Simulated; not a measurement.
# Ir4Rh: further runs on a relaxed guess, part 3 of 4

This session takes a relaxed cell of Ir4Rh and sets out to compute bands, density of states and charges, tighten the relaxation, compute its phonons and get its elastic tensor.

DFT PBE, scalar-relativistic, plane waves, PAW.

**4. Changing settings: mp_grid.grid [27, 27, 27]**

The input, input.yaml:

```yaml
crystal:
  lattice:
    - [1.3665701964, 0.7889896708, 11.157482182]
    - [-1.3665701964, 0.7889896708, 11.157482182]
    - [0.0, -1.5779793416, 11.157482182]
  atoms:
    - { symbol: Ir, position: [0.1000962643, 0.1000962643, 0.1000962643] }
    - { symbol: Ir, position: [0.7001137082, 0.7001137082, 0.7001137082] }
    - { symbol: Ir, position: [0.2998862918, 0.2998862918, 0.2998862918] }
    - { symbol: Ir, position: [0.8999037357, 0.8999037357, 0.8999037357] }
    - { symbol: Rh, position: [0.5, 0.5, 0.5] }
basis:
  ecutwfc: 420
kpoints:
  mp_grid: { grid: [27, 27, 27] }
hamiltonian:
  xc: pbe
scf:
  occupations: { method: fermi_dirac, width: 0.15 }
output:
  forces: true
  eigenvalues: true
  stress: true
```

Command:

```console
> dft run input.yaml --threads 4 --pin off --max-ram 8192MiB --backend cpu --events-out ev --progress --plain --runs-dir out
```

Output, cut to the lines that bear on the results:

```text
Warning: RAYON_NUM_THREADS=4 ignored (pool sized by the plan → 4); use --threads N
[...]
band count auto-derived: 52 (N_el = 85.0; filled up to band 43; 51 by the electrons, moments and atoms)
[...]
Pseudopotentials: kind: paw
Pseudopotential: Ir, paw, valence charge 17, recommended cutoff 420 eV (normal), Ir.paw
Pseudopotential: Rh, paw, valence charge 17, recommended cutoff 420 eV (normal), Rh.paw
Functional definition: PBE
[...]
  atom   2  Ir     0.00000000    -0.00000000     0.00091918
  atom   3  Ir    -0.00000000     0.00000000    -0.00091918
  atom   4  Ir     0.00000000     0.00000000     0.00180359
  atom   5  Rh     0.00000000     0.00000000     0.00000000
[...]
--- Stress (GPa, compression-positive) ---
        0.042580       0.000000       0.000000
        0.000000       0.042580      -0.000000
        0.000000      -0.000000       0.001175
  P = ⅓ Tr σ = 0.0288 GPa (0.288 kbar)
--- Band table (eV; the first three rows and the last of 1834) ---
[...]
```

Run time: 42 s. Hardware: 4 threads of Intel Xeon 6975P-C (Granite Rapids), shared host; peak memory 4 GiB.

| run | ending | energy change | pressure (GPa) | gap (eV) | force (eV/Å) | cycles | time |
| --- | --- | --- | --- | --- | --- | --- | --- |
| step 3 | converged | 0 | 0.0 | 0.00 | 0.00 | 42 | 87 s |
| variant | converged | +0.6 meV/atom | 0.0 | 0.00 | 0.00 | 7 | 42 s |

Changing the k-point mesh moves the energy by +0.6 meV/atom. The energy is not variational in the mesh, so the sign tells nothing.

**5. Linear response at Γ**

The input, input.yaml:

```yaml
crystal:
  lattice:
    - [1.3665701964, 0.7889896708, 11.157482182]
    - [-1.3665701964, 0.7889896708, 11.157482182]
    - [0.0, -1.5779793416, 11.157482182]
  atoms:
    - { symbol: Ir, position: [0.1000962643, 0.1000962643, 0.1000962643] }
    - { symbol: Ir, position: [0.7001137082, 0.7001137082, 0.7001137082] }
    - { symbol: Ir, position: [0.2998862918, 0.2998862918, 0.2998862918] }
    - { symbol: Ir, position: [0.8999037357, 0.8999037357, 0.8999037357] }
    - { symbol: Rh, position: [0.5, 0.5, 0.5] }
basis:
  ecutwfc: 420
kpoints:
  mp_grid: { grid: [18, 18, 18] }
hamiltonian:
  xc: pbe
scf:
  occupations: { method: fermi_dirac, width: 0.15 }
output:
  eigenvalues: true
phonons:
  method: dfpt
  eigenvectors: true
```

Command:

```console
> dft run input.yaml --threads 4 --pin off --max-ram 8192MiB --backend cpu --events-out ev --progress --plain --runs-dir out
```

Output:

```text
Warning: RAYON_NUM_THREADS=4 ignored (pool sized by the plan → 4); use --threads N
band count auto-derived: 52 (N_el = 85.0; filled up to band 43; 51 by the electrons, moments and atoms)
[... 9 set-up lines as earlier in the session ...]
Crystal: 5 atoms, lattice volume = 72.181 Å³
Basis set: ecut = 420 eV, 1411 PW (Γ), exchange–correlation on 160×160×160 points (8 copies of the dense FFT grid, shifted against one another)
Bands: 52, of which v1, the nominal top of the filled ones, is band 43 counted from 1 (42 counted from 0)
[... 1 set-up line as earlier in the session ...]
k-points: 1550 of 5832 (irreducible under 2 space group operations, time reversal used)
[... 8 set-up lines as earlier in the session ...]
SCF iter   1: F=—  HF=-54144.365440 eV  |F-HF|=—  |Δ(HF+E_count)|=         —  Δρ=6.54e-3  dr2=1.49e-1  ethr=1.77e-3  ⟨swp⟩=5.8  Hψ=261126  notcnv=0  defer=87
preconditioner: auto → Kerker (q_TF=auto, 2.804 Å⁻¹)  [metal: Δε(μ)=0.001 eV  Ē_g=7.327 eV  σ=0.150 eV  W_gap=0.00  n_scr=26 (ndim 8)  ℏωp=29.3 eV  f_vac=0.000  D(μ)=5.21/eV (n_scr^D=66)]
SCF iter   2: F=—  HF=-54144.368658 eV  |F-HF|=—  |Δ(HF+E_count)|=   3.22e-3  Δρ=3.34e-3  dr2=4.82e-2  ethr=1.75e-4  ⟨swp⟩=1.0  Hψ=93000  notcnv=0  defer=89
SCF iter   3: F=—  HF=-54144.369197 eV  |F-HF|=—  |Δ(HF+E_count)|=   5.39e-4  Δρ=4.70e-4  dr2=2.57e-3  ethr=5.67e-5  ⟨swp⟩=1.0  Hψ=80271  notcnv=0  defer=89
SCF iter   4: F=—  HF=-54144.369105 eV  |F-HF|=—  |Δ(HF+E_count)|=   9.12e-5  Δρ=1.71e-4  dr2=1.73e-4  ethr=3.03e-6  ⟨swp⟩=1.0  Hψ=80271  notcnv=0  defer=89
SCF iter   5: F=—  HF=-54144.369101 eV  |F-HF|=—  |Δ(HF+E_count)|=   4.33e-6  Δρ=4.90e-5  dr2=6.94e-6  ethr=2.04e-7  ⟨swp⟩=1.0  Hψ=80281  notcnv=0  defer=89
SCF iter   6: F=—  HF=-54144.369089 eV  |F-HF|=—  |Δ(HF+E_count)|=   1.16e-5  Δρ=1.41e-5  dr2=1.82e-7  ethr=8.16e-9  ⟨swp⟩=1.3  Hψ=81796  notcnv=0  defer=89
SCF iter   7: F=—  HF=-54144.369089 eV  |F-HF|=—  |Δ(HF+E_count)|=   5.92e-9  Δρ=5.27e-6  dr2=1.67e-8  ethr=2.14e-10  ⟨swp⟩=2.2  Hψ=110084  notcnv=0  defer=89
SCF iter   8: F=—  HF=-54144.369089 eV  |F-HF|=—  |Δ(HF+E_count)|=  8.95e-10  Δρ=1.02e-6  dr2=2.26e-9  ethr=1.97e-11  ⟨swp⟩=1.0  Hψ=80332  notcnv=0  defer=89
SCF iter   9: F=—  HF=-54144.369089 eV  |F-HF|=—  |Δ(HF+E_count)|=  1.16e-10  Δρ=3.50e-7  dr2=1.58e-10  ethr=2.66e-12  ⟨swp⟩=1.0  Hψ=80309  notcnv=0  defer=89
SCF iter  10: F=—  HF=-54144.369089 eV  |F-HF|=—  |Δ(HF+E_count)|=  7.28e-12  Δρ=1.79e-7  dr2=2.00e-11  ethr=1.00e-12  ⟨swp⟩=1.0  Hψ=80273  notcnv=0  defer=89
SCF iter  11: F=-54144.369089 eV  HF=-54144.369089 eV  |F-HF|=2.18e-11  |Δ(HF+E_count)|=  1.46e-11  Δρ=2.01e-8  dr2=3.77e-13  ethr=1.00e-12  ⟨swp⟩=5.7  Hψ=290766  notcnv=0
SCF 1 converged in 11 iterations: F = -54144.369089 eV  dr2 = 3.77e-13
DFPT response loops at Γ: preconditioner auto → Kerker (q_TF=auto, 2.804 Å⁻¹) (partly filled bands, converged f_vac=0.000); β = 1.00, the filter's whole step (`scf.mixing.beta` (0.50) is not read by the response loops under this deck's `scf.mixing.preconditioner`; to damp them name `kerker` or `kerker_dos`, under which they read `scf.mixing.beta`, and type it under 1.00, their step now; both keys bind the ground state too); Broyden in place of MSR1
the response loops of the zone centre start from zero, take more passes and end by a threshold: the memory limit or budget leaves too little room for the subspace of the ground state's own states beside the solves, or none could be made (phonons.method)
```

It took 41 min on 4 threads of Intel Xeon 6975P-C (Granite Rapids), shared host.

It was stopped at the time limit.

[end of part 3 of 4]
